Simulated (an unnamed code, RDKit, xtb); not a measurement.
# C4H5ClO2S: ranking a sample of isomers

Which of a sample of isomers of C4H5ClO2S is the most stable in the gas at 298.15 K, and what are its properties? The sample is small against all isomers, and the most stable one of this formula need not be in it.

The funnel: GFN2-xTB relaxations, single points with a density functional, relaxations at PBE0-D3(BJ)/def2-SVP, harmonic vibrations (at GFN2-xTB), and a last energy at a higher level. All values are calculated.

**1. Drawing up candidates**

Isomers were taken from a list of plausible structures; this is a sample, not all of them. That gives 7 candidates.

```
label                 SMILES     spin
 c112     O=S1(=O)CC=C(Cl)C1  singlet
 c360      CS/C(Cl)=C/C(=O)O  singlet
 c369  C[S@](=O)/C=C(/Cl)C=O  singlet
 c417    C=C(Cl)[S@](=O)CC=O  singlet
 c468       O=S1(=O)CCC=C1Cl  singlet
 c548     O=S1(=O)C=C(Cl)CC1  singlet
 c551         S=C1OCC(Cl)CO1  singlet
```

Candidates are built by distance geometry, with a force field where one applies, in up to four conformers (letters a to d).

**2. Cheap relaxation of all starts**

All 14 starts are relaxed the same way. One of them, c417b (taken from a list of plausible isomers, embedded by distance geometry and MMFF94), in full:

The input, start.xyz:

```xyz
13
c417b
C     -1.360118    -0.371373     2.287747
C     -1.359986    -0.765460     1.048578
C     -0.538502     1.014764    -0.878528
C     -1.610278     0.671478    -1.894378
Cl    -2.698708    -1.627634     0.379298
O      1.182345    -0.186301     0.774624
O     -2.670588     1.242948    -1.981469
S      0.005753    -0.547424    -0.060189
H     -0.505867     0.178430     2.690133
H     -2.174268    -0.509680     2.942927
H      0.253037     1.441831    -1.351963
H     -0.941797     1.675326    -0.160008
H     -1.313240    -0.072280    -2.621731
```

On the command line:

```
$ xtb start.xyz --gfn 2 --opt
```

The log of the run, cut to the lines that bear on the results:

```text
* xtb version 6.7.1
[...]
          :  # basis functions                  49          :
[...]
          :  # electrons                        46          :
[...]
          :  Hamiltonian                  GFN2-xTB          :
[...]
          :  net charge                          0          :
          :  unpaired electrons                  0          :
[...]
   *** convergence criteria satisfied after 15 iterations ***
[...]
   *** GEOMETRY OPTIMIZATION CONVERGED AFTER 17 ITERATIONS ***
[...]
   *** convergence criteria satisfied after 3 iterations ***
[...]
         ::                     SUMMARY                     ::
         :::::::::::::::::::::::::::::::::::::::::::::::::::::
         :: total energy             -26.960329827391 Eh    ::
         :: gradient norm              0.000926660691 Eh/a0 ::
         :: HOMO-LUMO gap              3.369468153512 eV    ::
         ::.................................................::
         :: SCC energy               -27.193463756773 Eh    ::
         :: -> isotropic ES            0.057060217260 Eh    ::
         :: -> anisotropic ES          0.000021027426 Eh    ::
         :: -> anisotropic XC          0.006434163883 Eh    ::
         :: -> dispersion             -0.012233187326 Eh    ::
         :: repulsion energy           0.233133929382 Eh    ::
         :: add. restraining           0.000000000000 Eh    ::
         :: total charge              -0.000000000000 e     ::
         :::::::::::::::::::::::::::::::::::::::::::::::::::::
[...]
        23        2.0000           -0.4130584             -11.2399 (HOMO)
        24                         -0.2892328              -7.8704 (LUMO)
[...]
     #   Z          covCN         q      C6AA      α(0)
     1   6          2.902    -0.090    30.257     9.019
     2   6          2.839     0.046    26.970     8.511
     3   6          3.789    -0.119    22.794     6.800
     4   6          2.779     0.212    23.519     7.943
     5  17          1.040    -0.138   103.480    15.563
     6   8          0.860    -0.453    22.760     6.396
     7   8          0.856    -0.312    19.996     5.995
     8  16          2.964     0.456   123.839    18.730
     9   1          0.926     0.102     1.765     2.078
    10   1          0.926     0.084     1.936     2.176
    11   1          0.925     0.092     1.855     2.130
    12   1          0.925     0.093     1.855     2.130
    13   1          0.922     0.027     2.633     2.537
[...]
     #   Z sym  total        # sym  WBO       # sym  WBO       # sym  WBO
 ---------------------------------------------------------------------------
     1   6      3.981 --     2      1.910    10      0.960     9      0.953
     2   6      3.903 --     1      1.910     5      0.995     8      0.906
     3   6      3.985 --     4      1.036    12      0.965    11      0.939
                             8      0.875
     4   6      3.930 --     7      1.906     3      1.036    13      0.931
     5  17      1.174 --     2      0.995
     6   8      2.055 --     8      1.856
     7   8      2.104 --     4      1.906
     8  16      3.795 --     6      1.856     2      0.906     3      0.875
     9   1      0.990 --     1      0.953
    10   1      0.993 --     1      0.960
    11   1      0.991 --     3      0.939
    12   1      0.991 --     3      0.965
[...]
molecular dipole:
                 x           y           z       tot (Debye)
 q only:        0.428      -0.283      -0.081
   full:        0.080      -0.282      -0.125       0.811
molecular quadrupole (traceless):
[...]
          | TOTAL ENERGY              -26.960329827391 Eh   |
          | GRADIENT NORM               0.000926660691 Eh/α |
          | HOMO-LUMO GAP               3.369468153512 eV   |
           -------------------------------------------------
[...]
```

**3. Distinct minima at GFN2-xTB**

14 of the 14 relaxations converged; 1 ended on a minimum already found. 13 distinct structures remain:

```
label  start           SMILES after     spin  energy (kcal/mol)
c551b  drawn         S=C1OCC(Cl)CO1  singlet                0.0
c551a  drawn         S=C1OCC(Cl)CO1  singlet                1.3
c360a  drawn      CS/C(Cl)=C/C(=O)O  singlet               12.1
c360b  drawn      CS/C(Cl)=C/C(=O)O  singlet               13.6
c112a  drawn     O=S1(=O)CC=C(Cl)C1  singlet               23.5
c548a  drawn     O=S1(=O)C=C(Cl)CC1  singlet               26.6
c468a  drawn       O=S1(=O)CCC=C1Cl  singlet               28.4
c369a  drawn  C[S@](=O)/C=C(/Cl)C=O  singlet               48.4
c369c  drawn  C[S@](=O)/C=C(/Cl)C=O  singlet               52.1
c417b  drawn    C=C(Cl)[S@](=O)CC=O  singlet               52.5
c417a  drawn    C=C(Cl)[S@](=O)CC=O  singlet               52.8
c417d  drawn    C=C(Cl)[S@](=O)CC=O  singlet               52.9
c417c  drawn    C=C(Cl)[S@](=O)CC=O  singlet               54.5
```

**4. Single points on the low minima**

A choice of the minima (the low ones first, few conformers of a pattern, up to a cap) and the lowest that fell apart get a single point at r2SCAN-D4/def2-SVP on the tight-binding geometry, and one at HF/STO-3G for comparison. The lowest singlets are also tried as triplets at the same geometry (label ending in t). The first, c551b:

The input, input.yaml:

```yaml
crystal:
  periodic: [false, false, false]
  atoms:
    - symbol: C
      position_ang: [-1.657250, -0.346595, 0.927799]
    - symbol: C
      position_ang: [-0.168710, 1.363968, 0.141417]
    - symbol: C
      position_ang: [-0.163625, 0.590960, -1.170131]
    - symbol: C
      position_ang: [-0.099172, -0.887411, -0.812730]
    - symbol: Cl
      position_ang: [1.246414, 1.049920, -2.149700]
    - symbol: O
      position_ang: [-1.227360, 0.911210, 0.977194]
    - symbol: O
      position_ang: [-1.167554, -1.229396, 0.061536]
    - symbol: S
      position_ang: [-2.847265, -0.807835, 1.929279]
    - symbol: H
      position_ang: [-0.345275, 2.431296, -0.008115]
    - symbol: H
      position_ang: [0.786461, 1.230294, 0.664958]
    - symbol: H
      position_ang: [-1.063506, 0.809277, -1.752315]
    - symbol: H
      position_ang: [0.856061, -1.119316, -0.324626]
    - symbol: H
      position_ang: [-0.215566, -1.529818, -1.688722]
basis:
  gaussian:
    orbitals: def2-SVP
hamiltonian:
  xc: r2scan
  dispersion: d4
scf:
  lower_state_search: off
```

On the command line:

```
$ dft run input.yaml --threads 4 --pin off --max-ram 7830MiB --events-out events.jsonl --progress --plain --runs-dir runs
```

The log of the run, cut to the lines that bear on the results:

```text
Warning: RAYON_NUM_THREADS=4 ignored (pool sized by the plan → 4); use --threads N
Functional definition: r2SCAN
  name "r2SCAN"
[...]
1608 factors; their error is unknown
[...]
mean field -31661.41195608 eV, -1163.5354285103 hartree, gradient 6.4e-6 eV, S^2 0.000000; 0 other end points of the search recorded, 0 dependent functions left out
reference -31661.41196503 eV, -1163.5354288390 hartree; 39, 39 occupied and 106, 106 virtual orbitals, 1608 factors
Total energy: -31661.51457260 eV, -1163.5391995976 hartree
Checks for a lower state left out: stability, starts, cluster_reference, orbital_swaps, neighbouring_geometries, increment
```

Wall time 2.4 s (4 threads of Arm Neoverse V1, shared host); peak memory 0.21 GiB.

Relative energies in kcal/mol, each column from its lowest structure that stays in one piece:

```
 label              SMILES     spin  GFN2-xTB  HF/STO-3G  r2SCAN-D4/def2-SVP
 c360a   CS/C(Cl)=C/C(=O)O  singlet      12.1       26.5                 0.0
 c360b   CS/C(Cl)=C/C(=O)O  singlet      13.6       28.3                 1.6
 c551b      S=C1OCC(Cl)CO1  singlet       0.0        0.0                10.8
 c551a      S=C1OCC(Cl)CO1  singlet       1.3        0.6                10.9
 c112a  O=S1(=O)CC=C(Cl)C1  singlet      23.5      251.1                53.8
 c548a  O=S1(=O)C=C(Cl)CC1  singlet      26.6      254.8                54.1
 c468a    O=S1(=O)CCC=C1Cl  singlet      28.4      258.1                58.0
c360at   CS/C(Cl)=C/C(=O)O  triplet         –          –                69.4
c551bt      S=C1OCC(Cl)CO1  triplet         –          –                92.4
```

**5. Relaxing the best candidates**

3 candidates are relaxed at PBE0-D3(BJ)/def2-SVP (chosen among the lowest in one piece, one conformer a pattern). The first, c360a:

The input, input.yaml:

```yaml
basis:
  gaussian:
    orbitals: def2-SVP
crystal:
  periodic: [false, false, false]
  atoms:
    - {symbol: C, position_ang: [-2.119144, 2.532235, 0.426545]}
    - {symbol: C, position_ang: [-0.514022, 0.328277, -0.212267]}
    - {symbol: C, position_ang: [0.541015, -0.351111, -0.700495]}
    - {symbol: C, position_ang: [0.677934, -1.801744, -0.691339]}
    - {symbol: Cl, position_ang: [-1.855716, -0.460792, 0.493184]}
    - {symbol: O, position_ang: [-0.110649, -2.607813, -0.258656]}
    - {symbol: O, position_ang: [1.844057, -2.177124, -1.252840]}
    - {symbol: S, position_ang: [-0.516598, 2.076367, -0.291431]}
    - {symbol: H, position_ang: [-2.917786, 2.094662, -0.163070]}
    - {symbol: H, position_ang: [-2.166711, 2.192551, 1.455642]}
    - {symbol: H, position_ang: [-2.164743, 3.615729, 0.382402]}
    - {symbol: H, position_ang: [1.361216, 0.196875, -1.136124]}
    - {symbol: H, position_ang: [1.916401, -3.143619, -1.238841]}
hamiltonian:
  xc: {name: PBE0}
  dispersion: d3bj
scf:
  lower_state_search: off
relax:
  f_tol: 0.006
```

On the command line:

```
$ dft run input.yaml --threads 4 --pin off --max-ram 7830MiB --events-out events.jsonl --progress --plain --runs-dir runs
```

The log of the run, cut to the lines that bear on the results:

```text
Warning: RAYON_NUM_THREADS=4 ignored (pool sized by the plan → 4); use --threads N
[...]
Functional definition: PBE0
  name "PBE0"
[...]
1576 factors; integrals over basis functions are off by at most 3.8e-4 eV
[...]
mean field -31650.68138494 eV, -1163.1410872942 hartree, gradient 5.6e-6 eV, S^2 0.000000; 0 other end points of the search recorded, 0 dependent functions left out
[...]
reference -31650.68141115 eV, -1163.1410882572 hartree; 39, 39 occupied and 106, 106 virtual orbitals, 1576 factors
relax step   1: F+E_penalty+E_count = -31651.01695250 eV  Δ(F+E_penalty+E_count) = +0.000e0 eV  max|allowed force component| = 7.775e-1 eV/Å  Δτ_max = 0.0000 Å  (17 SCF iters, accepted)
[...]
relax step   6: F+E_penalty+E_count = -31651.05949213 eV  Δ(F+E_penalty+E_count) = -1.085e-3 eV  max|allowed force component| = 1.920e-2 eV/Å  Δτ_max = 0.0119 Å  (23 SCF iters, accepted)
[...]
Atom 4 at    -1.755115    -0.486287     0.805305 Å, force    -0.000957    -0.000592    -0.000006 eV/Å
Atom 5 at     0.007616    -2.666157    -0.168591 Å, force    -0.000065    -0.002919     0.000610 eV/Å
Atom 6 at     1.791389    -2.141627    -1.410590 Å, force     0.000637    -0.000947    -0.000625 eV/Å
Atom 7 at    -0.415077     2.049390     0.020874 Å, force     0.000599    -0.001855    -0.000497 eV/Å
Atom 8 at    -2.795834     2.192758    -0.449288 Å, force    -0.001293    -0.000586    -0.002389 eV/Å
Atom 9 at    -2.459480     2.165744     1.321134 Å, force    -0.000503    -0.000464     0.002424 eV/Å
Atom 10 at    -2.100982     3.633804     0.357827 Å, force    -0.000864    -0.000429     0.000208 eV/Å
Atom 11 at     1.242068     0.220493    -1.222282 Å, force     0.000804    -0.000813    -0.000053 eV/Å
Atom 12 at     1.855887    -3.108038    -1.385744 Å, force    -0.000356     0.000214     0.000337 eV/Å
Dipole moment:    -0.124615     0.447875    -0.085895 e Å
Checks for a lower state left out: stability, starts, cluster_reference, orbital_swaps, neighbouring_geometries, increment
```

Wall time 54 s (4 threads of Arm Neoverse V1, shared host); peak memory 0.39 GiB.

Energy change by step (eV): 0.0000, -0.0349, -0.0412, -0.0415, -0.0405, -0.0425, -0.0426, -0.0428, -0.0375, -0.0429, -0.0435, -0.0441, -0.0442, -0.0441, -0.0456, -0.0458, -0.0462, -0.0463, -0.0463, -0.0463, -0.0464.

After the run. Bond lengths: C2–C3 1.351 Å, C3–C4 1.469 Å, C2–Cl5 1.718 Å, C4–O6 1.205 Å, C4–O7 1.347 Å, C1–S8 1.802 Å, C2–S8 1.754 Å, C1–H9 1.098 Å, C1–H10 1.097 Å, C1–H11 1.099 Å, C3–H12 1.092 Å, O7–H13 0.969 Å. Some angles: C2–C3–C4 126.3°, C3–C2–Cl5 123.2°, C3–C2–S8 118.9°, Cl5–C2–S8 117.8°, C3–C4–O6 127.6°, C3–C4–O7 110.1°, O6–C4–O7 122.3°, C1–S8–C2 103.9°, C2–C3–H12 117.4°, C4–C3–H12 116.3°.

**6. The relaxed candidates**

```
label     spin  r2SCAN-D4/def2-SVP (kcal/mol)  PBE0-D3(BJ)/def2-SVP, relaxed (kcal/mol)  time
c360a  singlet                            0.0                                       0.0  54 s
c551b  singlet                           10.8                                       8.8  22 s
c112a  singlet                           53.8                                      52.0  20 s
```

c360a: Bond lengths: C2–C3 1.351 Å, C3–C4 1.469 Å, C2–Cl5 1.718 Å, C4–O6 1.205 Å, C4–O7 1.347 Å, C1–S8 1.802 Å, C2–S8 1.754 Å, C1–H9 1.098 Å, C1–H10 1.097 Å, C1–H11 1.099 Å, C3–H12 1.092 Å, O7–H13 0.969 Å. Some angles: C2–C3–C4 126.3°, C3–C2–Cl5 123.2°, C3–C2–S8 118.9°, Cl5–C2–S8 117.8°, C3–C4–O6 127.6°, C3–C4–O7 110.1°, O6–C4–O7 122.3°, C1–S8–C2 103.9°, C2–C3–H12 117.4°, C4–C3–H12 116.3°.

c551b: Bond lengths: C2–C3 1.509 Å, C3–C4 1.509 Å, C3–Cl5 1.777 Å, C1–O6 1.335 Å, C2–O6 1.420 Å, C1–O7 1.335 Å, C4–O7 1.420 Å, C1–S8 1.627 Å, C2–H9 1.098 Å, C2–H10 1.104 Å, C3–H11 1.100 Å, C4–H12 1.104 Å, C4–H13 1.098 Å. Some angles: C2–C3–C4 107.2°, C2–C3–Cl5 110.3°, C4–C3–Cl5 110.3°, C3–C2–O6 110.2°, C3–C4–O7 110.2°, C1–O6–C2 123.5°, O6–C1–O7 118.1°, O6–C1–S8 120.9°, O7–C1–S8 120.9°, C1–O7–C4 123.4°.

c112a: Bond lengths: C1–C2 1.491 Å, C2–C3 1.338 Å, C3–C4 1.490 Å, C3–Cl5 1.720 Å, C1–S8 1.825 Å, C4–S8 1.826 Å, O6–S8 1.457 Å, O7–S8 1.457 Å, C1–H9 1.101 Å, C1–H10 1.101 Å, C2–H11 1.092 Å, C4–H12 1.100 Å, C4–H13 1.100 Å. Some angles: C1–C2–C3 116.3°, C2–C1–S8 105.2°, C2–C3–C4 118.5°, C2–C3–Cl5 123.8°, C4–C3–Cl5 117.7°, C3–C4–S8 104.1°, C1–S8–C4 95.9°, C1–S8–O6 109.2°, C1–S8–O7 109.1°, C4–S8–O6 109.1°.

**7. Vibrations and thermal terms**

The lowest few in one piece go on as finalists. In this search the thermal terms come from GFN2-xTB at its own nearest minimum. The first, c360a:

The input, start.xyz:

```xyz
13
c360a
C     -2.119629     2.535187     0.345462
C     -0.478611     0.297527    -0.035641
C      0.506499    -0.371044    -0.673226
C      0.696523    -1.827256    -0.692529
Cl    -1.755115    -0.486287     0.805305
O      0.007616    -2.666157    -0.168591
O      1.791389    -2.141627    -1.410590
S     -0.415077     2.049390     0.020874
H     -2.795834     2.192758    -0.449288
H     -2.459480     2.165744     1.321134
H     -2.100982     3.633804     0.357827
H      1.242068     0.220493    -1.222282
H      1.855887    -3.108038    -1.385744
```

On the command line:

```
$ xtb start.xyz --gfn 2 --ohess tight
```

The log of the run, cut to the lines that bear on the results:

```text
* xtb version 6.7.1
[...]
          :  # basis functions                  49          :
[...]
          :  # electrons                        46          :
[...]
          :  Hamiltonian                  GFN2-xTB          :
[...]
          :  net charge                          0          :
          :  unpaired electrons                  0          :
[...]
   *** convergence criteria satisfied after 16 iterations ***
[...]
   *** GEOMETRY OPTIMIZATION CONVERGED AFTER 17 ITERATIONS ***
[...]
   *** convergence criteria satisfied after 3 iterations ***
[...]
         ::                     SUMMARY                     ::
         :::::::::::::::::::::::::::::::::::::::::::::::::::::
         :: total energy             -27.024724913377 Eh    ::
         :: gradient norm              0.000294357002 Eh/a0 ::
         :: HOMO-LUMO gap              2.841217885013 eV    ::
         ::.................................................::
         :: SCC energy               -27.252095193092 Eh    ::
         :: -> isotropic ES            0.056977465264 Eh    ::
         :: -> anisotropic ES         -0.003399038918 Eh    ::
         :: -> anisotropic XC          0.001425742327 Eh    ::
         :: -> dispersion             -0.010757800175 Eh    ::
         :: repulsion energy           0.227370279715 Eh    ::
         :: add. restraining           0.000000000000 Eh    ::
         :: total charge              -0.000000000000 e     ::
         :::::::::::::::::::::::::::::::::::::::::::::::::::::
[...]
        23        2.0000           -0.3904226             -10.6239 (HOMO)
        24                         -0.2860098              -7.7827 (LUMO)
[...]
molecular dipole:
                 x           y           z       tot (Debye)
 q only:       -0.031       1.385      -0.059
   full:       -0.258       0.679       0.089       1.860
molecular quadrupole (traceless):
[...]
          | TOTAL ENERGY              -27.024724913534 Eh   |
          | TOTAL ENTHALPY            -26.930555471688 Eh   |
          | TOTAL FREE ENERGY         -26.976525081784 Eh   |
          | GRADIENT NORM               0.000293067742 Eh/α |
[...]
```

**8. Zero-point energy and free-energy terms**

As xtb prints them, at 298.15 K, with its own treatment of low modes:

```
label              SMILES     spin  lowest mode (cm⁻¹)  zero-point (kcal/mol)  G − E (kcal/mol)
c360a   CS/C(Cl)=C/C(=O)O  singlet                  47                   52.6              30.2
c551b      S=C1OCC(Cl)CO1  singlet                  64                   55.0              34.0
c112a  O=S1(=O)CC=C(Cl)C1  singlet                 31i                   53.6              33.6
```

c112a keeps an imaginary mode, a small one that points to a nearly free motion; the harmonic terms are rough for it.

**9. The final energy**

Single points at CCSD(T)/def2-SVP + MP2/def2-TZVPP - MP2/def2-SVP on the refined geometries decide the order.

c360a, CCSD(T)/def2-SVP:

The input, input.yaml:

```yaml
crystal:
  periodic: [false, false, false]
  atoms:
    - {symbol: C, position_ang: [-2.119629, 2.535187, 0.345462]}
    - {symbol: C, position_ang: [-0.478611, 0.297527, -0.035641]}
    - {symbol: C, position_ang: [0.506499, -0.371044, -0.673226]}
    - {symbol: C, position_ang: [0.696523, -1.827256, -0.692529]}
    - {symbol: Cl, position_ang: [-1.755115, -0.486287, 0.805305]}
    - {symbol: O, position_ang: [0.007616, -2.666157, -0.168591]}
    - {symbol: O, position_ang: [1.791389, -2.141627, -1.410590]}
    - {symbol: S, position_ang: [-0.415077, 2.049390, 0.020874]}
    - {symbol: H, position_ang: [-2.795834, 2.192758, -0.449288]}
    - {symbol: H, position_ang: [-2.459480, 2.165744, 1.321134]}
    - {symbol: H, position_ang: [-2.100982, 3.633804, 0.357827]}
    - {symbol: H, position_ang: [1.242068, 0.220493, -1.222282]}
    - {symbol: H, position_ang: [1.855887, -3.108038, -1.385744]}
basis:
  gaussian: {orbitals: def2-SVP}
correlation: {method: ccsd_t, frozen_orbitals: {C: 1, O: 1, H: 0, S: 5, Cl: 5}}
```

On the command line:

```
$ dft run input.yaml --threads 4 --pin off --max-ram 7830MiB --events-out events.jsonl --progress --plain --runs-dir runs
```

The log of the run, cut to the lines that bear on the results:

```text
Warning: RAYON_NUM_THREADS=4 ignored (pool sized by the plan → 4); use --threads N
Functional definition: HF
  name "HF"
[...]
1422 factors; integrals over basis functions are off by at most 1.5e-3 eV
[...]
mean field -31581.98547967 eV, -1160.6165593392 hartree, gradient 4.2e-6 eV, S^2 0.000000; 0 other end points of the search recorded, 0 dependent functions left out; unrestricted orbitals would lower it
16 core orbitals not correlated: weight in the atoms' cores, before any rotation towards them, 1.000 or more for the frozen orbitals, at most 0.000 for the correlated occupied ones
reference -31581.98547967 eV, -1160.6165593392 hartree; 23, 23 occupied and 106, 106 virtual orbitals, 1422 factors
second order -31.64545077 eV of doubles, -0.00000000 eV of singles
cycle   1  -32.01638125 eV  change   -3.7e-1 eV  update   1.4e-1
[...]
cycle  10  -33.08804598 eV  change   -3.2e-5 eV  update   2.5e-5
perturbative correction -1.15445110 eV, -0.0424252953 hartree
Total energy: -31616.22797675 eV, -1161.8749478964 hartree
```

Wall time 41 s (4 threads of Arm Neoverse V1, shared host); peak memory 1.2 GiB.

(Continued in part 2 of 2.)
